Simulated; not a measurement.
# Sn2PbS3: the cost of one run

Method: DFT PBE, scalar-relativistic, plane waves, PAW.

**1. The system as given**

The structure is tetragonal, space group I4/mmm (No. 139). Conventional cell: a = 4.207 Å, b = 4.207 Å, c = 17.849 Å, α = 90.00°, β = 90.00°, γ = 90.00°. Around Sn (site symmetry 4mm) lie 6 S at 2.97 Å. Around Pb (site symmetry 4/mmm) lie 6 S at 2.97 Å. S (site symmetry 4mm) has 5 Sn at 2.97 Å and 1 Pb at 2.97 Å in its first shell of neighbours. S (site symmetry 4/mmm) has 4 Pb at 2.97 Å and 2 Sn at 2.97 Å in its first shell of neighbours.

As a file:

```
Sn Pb S
1.0
    -2.10353    2.10353    8.92454
     2.10353   -2.10353    8.92454
     2.10353    2.10353   -8.92454
Sn Pb S
2 1 3
Direct
  0.83333 0.83333 0.00000
  0.16667 0.16667 0.00000
  0.50000 0.50000 0.00000
  0.66667 0.66667 0.00000
  0.00000 0.00000 0.00000
  0.33333 0.33333 0.00000
```

The start is an ordering of an alloy on its end members' structure types: elements ordered on the sites of the PbS type, Pb/Sn on Pb (I4/mmm, No. 139).

**2. The guess as it stands, on a coarse mesh**

input.yaml

```yaml
crystal:
  lattice:
    - [-2.1035339, 2.1035339, 8.92453849]
    - [2.1035339, -2.1035339, 8.92453849]
    - [2.1035339, 2.1035339, -8.92453849]
  atoms:
    - { symbol: Sn, position: [0.83333333, 0.83333333, 0.0] }
    - { symbol: Sn, position: [0.16666667, 0.16666667, 0.0] }
    - { symbol: Pb, position: [0.5, 0.5, 0.0] }
    - { symbol: S, position: [0.66666667, 0.66666667, 0.0] }
    - { symbol: S, position: [0.0, 0.0, 0.0] }
    - { symbol: S, position: [0.33333333, 0.33333333, 0.0] }
basis:
  ecutwfc: 420
kpoints:
  mp_grid: { grid: [6, 6, 6] }
hamiltonian:
  xc: pbe
scf:
  occupations: { method: gaussian, width: 0.1 }
  lower_state_search: "off"
output:
  forces: true
  stress: true
  eigenvalues: true
```

Command:

```
$ dft run input.yaml --threads 1 --pin off --max-ram 2560MiB --backend cpu --events-out ev --progress --plain --runs-dir out
```

Q: Estimate wall time and peak memory on 1 thread of Intel Xeon at 2.50GHz (Skylake/Cascade Lake), shared host.

About 27 s, with a peak of 0.49 GiB.
